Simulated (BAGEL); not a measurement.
**CH5Ge (SMILES [CH2][GeH3]): ROHF/6-31G(d) (density fitting with cc-pv5z-jkfit, spherical functions, property spin gap)**

What is the vertical doublet–quartet gap of CH5Ge at ROHF/6-31G* (density fitting with cc-pv5z-jkfit, spherical functions, property spin gap)? 

Program for the calculation: BAGEL 1.2.2.

### Step 1. The molecule

CH5Ge has 7 atoms, charge 0, and is taken as a doublet. SMILES: `[CH2][GeH3]`. The shape is that of a PBE0-D4/def2-TZVP optimisation.

Bond lengths: C1–Ge2 1.919 Å, C1–H3 1.084 Å, C1–H4 1.084 Å, Ge2–H5 1.538 Å, Ge2–H6 1.543 Å, Ge2–H7 1.537 Å. Angles: C1–Ge2–H5 110.1°, C1–Ge2–H6 110.8°, C1–Ge2–H7 110.0°, Ge2–C1–H3 122.0°, Ge2–C1–H4 122.0°, H5–Ge2–H6 108.0°, H5–Ge2–H7 109.6°, H6–Ge2–H7 108.2°, H3–C1–H4 116.0°.

### Step 2. The energy at ROHF/6-31G(d) (density fitting with cc-pv5z-jkfit, spherical functions, property spin gap)

calc.json

```json
{ "bagel": [

{
  "title": "molecule",
  "basis": "6-31gs.json",
  "df_basis": "cc-pv5z-jkfit",
  "angstrom": "true",
  "geometry": [
    { "atom": "C", "xyz": [   -0.235900,   -1.139500,    0.109200 ] },
    { "atom": "Ge", "xyz": [    0.174700,    0.724600,   -0.092900 ] },
    { "atom": "H", "xyz": [   -1.173800,   -1.561300,   -0.234100 ] },
    { "atom": "H", "xyz": [    0.439600,   -1.826300,    0.606600 ] },
    { "atom": "H", "xyz": [   -0.432200,    1.260700,   -1.400600 ] },
    { "atom": "H", "xyz": [   -0.409600,    1.545200,    1.075500 ] },
    { "atom": "H", "xyz": [    1.698500,    0.928700,   -0.109300 ] }
  ]
},
{
  "title": "rohf",
  "nopen": 1
},
{
  "title": "print",
  "file": "orbitals.molden",
  "orbitals": "true"
}

]}
```

The basis set 6-31G* is read from a file made from the Basis Set Exchange's data (not shown).

Command:

```
$ BAGEL_NUM_THREADS=1 BAGEL calc.json > calc.out
```

The log of the run:

```text
* using 1 threads per process

  ===============================================================
  ===============================================================

  *** Geometry ***

  { "atom" : "C", "xyz" : [     -0.445786,     -2.153343,      0.206358 ] },
  { "atom" : "Ge", "xyz" : [      0.330135,      1.369296,     -0.175556 ] },
  { "atom" : "H", "xyz" : [     -2.218161,     -2.950429,     -0.442385 ] },
  { "atom" : "H", "xyz" : [      0.830724,     -3.451207,      1.146308 ] },
  { "atom" : "H", "xyz" : [     -0.816740,      2.382378,     -2.646750 ] },
  { "atom" : "H", "xyz" : [     -0.774032,      2.920005,      2.032400 ] },
  { "atom" : "H", "xyz" : [      3.209700,      1.754989,     -0.206547 ] },

  Number of auxiliary basis functions:      819

  Since a DF basis is specified, we compute 2- and 3-index integrals:
    o Being stored without compression. Storage requirement is 0.021 GB

  Number of basis functions:       56
  Number of electrons      :       43

    * METHOD: MOLECULE                             0.76

  *** Open-shell HF ***

  === Nuclear Repulsion ===
   109.7208259612

      * DIIS with orbital gradients will be used.

  === ROHF iteration (6-31gs.json) ===
      0      -2115.73383210          0.02359097           0.18
      1      -2115.77899757          0.00784846           0.19
      2      -2115.78498547          0.00344261           0.19
      3      -2115.78589741          0.00089983           0.18
      4      -2115.78602126          0.00029520           0.18
      5      -2115.78604345          0.00007301           0.19
      6      -2115.78604611          0.00001426           0.19
      7      -2115.78604715          0.00000505           0.19
      8      -2115.78604729          0.00000133           0.19
      9      -2115.78604730          0.00000079           0.19
     10      -2115.78604730          0.00000044           0.19
     11      -2115.78604730          0.00000016           0.19
     12      -2115.78604730          0.00000005           0.19
     13      -2115.78604730          0.00000001           0.18
     14      -2115.78604730          0.00000000           0.19
    * SCF iteration converged.

    * S^2 (ROHF) is 0.7500

    * Permanent dipole moment:
           (    0.049510,     0.238533,    -0.026025) a.u.

    * METHOD: ROHF                                 3.02

    * METHOD: PRINT                                0.01

  ===============================================================
```

It took 3.9 s on 1 thread of Arm Neoverse V1, shared host; peak memory 0.12 GiB.

### Step 3. The quartet: the energy at ROHF/6-31G(d) (density fitting with cc-pv5z-jkfit, spherical functions, property spin gap)

input.json

```json
{ "bagel" : [

{
  "title" : "molecule",
  "basis" : "6-31gs.json",
  "df_basis" : "cc-pv5z-jkfit",
  "angstrom" : "true",
  "geometry" : [
    { "atom" : "C", "xyz" : [   -0.235900,   -1.139500,    0.109200 ] },
    { "atom" : "Ge", "xyz" : [    0.174700,    0.724600,   -0.092900 ] },
    { "atom" : "H", "xyz" : [   -1.173800,   -1.561300,   -0.234100 ] },
    { "atom" : "H", "xyz" : [    0.439600,   -1.826300,    0.606600 ] },
    { "atom" : "H", "xyz" : [   -0.432200,    1.260700,   -1.400600 ] },
    { "atom" : "H", "xyz" : [   -0.409600,    1.545200,    1.075500 ] },
    { "atom" : "H", "xyz" : [    1.698500,    0.928700,   -0.109300 ] }
  ]
},
{
  "title" : "rohf",
  "nopen" : 3
},
{
  "title" : "print",
  "file" : "orbitals.molden",
  "orbitals" : "true"
}

]}
```

The basis set 6-31G* is read from a file made from the Basis Set Exchange's data (not shown).

Command:

```
$ BAGEL_NUM_THREADS=1 BAGEL input.json > input.out
```

The log of the run:

```text
* using 1 threads per process

  ===============================================================
  ===============================================================

  *** Geometry ***

  { "atom" : "C", "xyz" : [     -0.445786,     -2.153343,      0.206358 ] },
  { "atom" : "Ge", "xyz" : [      0.330135,      1.369296,     -0.175556 ] },
  { "atom" : "H", "xyz" : [     -2.218161,     -2.950429,     -0.442385 ] },
  { "atom" : "H", "xyz" : [      0.830724,     -3.451207,      1.146308 ] },
  { "atom" : "H", "xyz" : [     -0.816740,      2.382378,     -2.646750 ] },
  { "atom" : "H", "xyz" : [     -0.774032,      2.920005,      2.032400 ] },
  { "atom" : "H", "xyz" : [      3.209700,      1.754989,     -0.206547 ] },

  Number of auxiliary basis functions:      819

  Since a DF basis is specified, we compute 2- and 3-index integrals:
    o Being stored without compression. Storage requirement is 0.021 GB

  Number of basis functions:       56
  Number of electrons      :       43

    * METHOD: MOLECULE                             0.77

  *** Open-shell HF ***

  === Nuclear Repulsion ===
   109.7208259612

      * DIIS with orbital gradients will be used.

  === ROHF iteration (6-31gs.json) ===
      0      -2115.33444783          0.02634630           0.19
      1      -2115.40287089          0.01380188           0.18
      2      -2115.42217640          0.00704455           0.19
      3      -2115.42896789          0.00239391           0.18
      4      -2115.43237377          0.00147553           0.18
      5      -2115.43353971          0.00119695           0.18
      6      -2115.43451108          0.00122123           0.18
      7      -2115.43358408          0.00106733           0.18
      8      -2115.43337983          0.00077529           0.18
      9      -2115.43306999          0.00053660           0.19
[... 57 lines of this table left out ...]
     67      -2115.43567459          0.00000002           0.18
     68      -2115.43567459          0.00000002           0.18
     69      -2115.43567459          0.00000001           0.18
     70      -2115.43567459          0.00000001           0.18
    * SCF iteration converged.

    * S^2 (ROHF) is 3.7500

    * Permanent dipole moment:
           (   -0.174903,     0.609425,     0.428255) a.u.

    * METHOD: ROHF                                13.02

    * METHOD: PRINT                                0.01

  ===============================================================
```

Wall time 14 s (1 thread of Arm Neoverse V1, shared host); peak memory 0.12 GiB.

### Step 4. Summary of results

Level: ROHF/6-31G* (density fitting with cc-pv5z-jkfit, spherical functions, property spin gap).

| quantity | value |
| --- | --- |
| run 1, ROHF/6-31G*: total energy | -2115.78605 Eh |
| run 1, ROHF/6-31G*: dipole moment | 0.62 D |
| run 1, ROHF/6-31G*: ⟨S²⟩ | 0.750 |
| quartet: total energy | -2115.43567 Eh |
| quartet: dipole moment | 1.94 D |
| quartet: ⟨S²⟩ | 3.750 |
| vertical energy of the quartet above the doublet | 9.534 eV |

In words: At this shape the quartet lies 9.53 eV (220 kcal/mol) above the doublet.
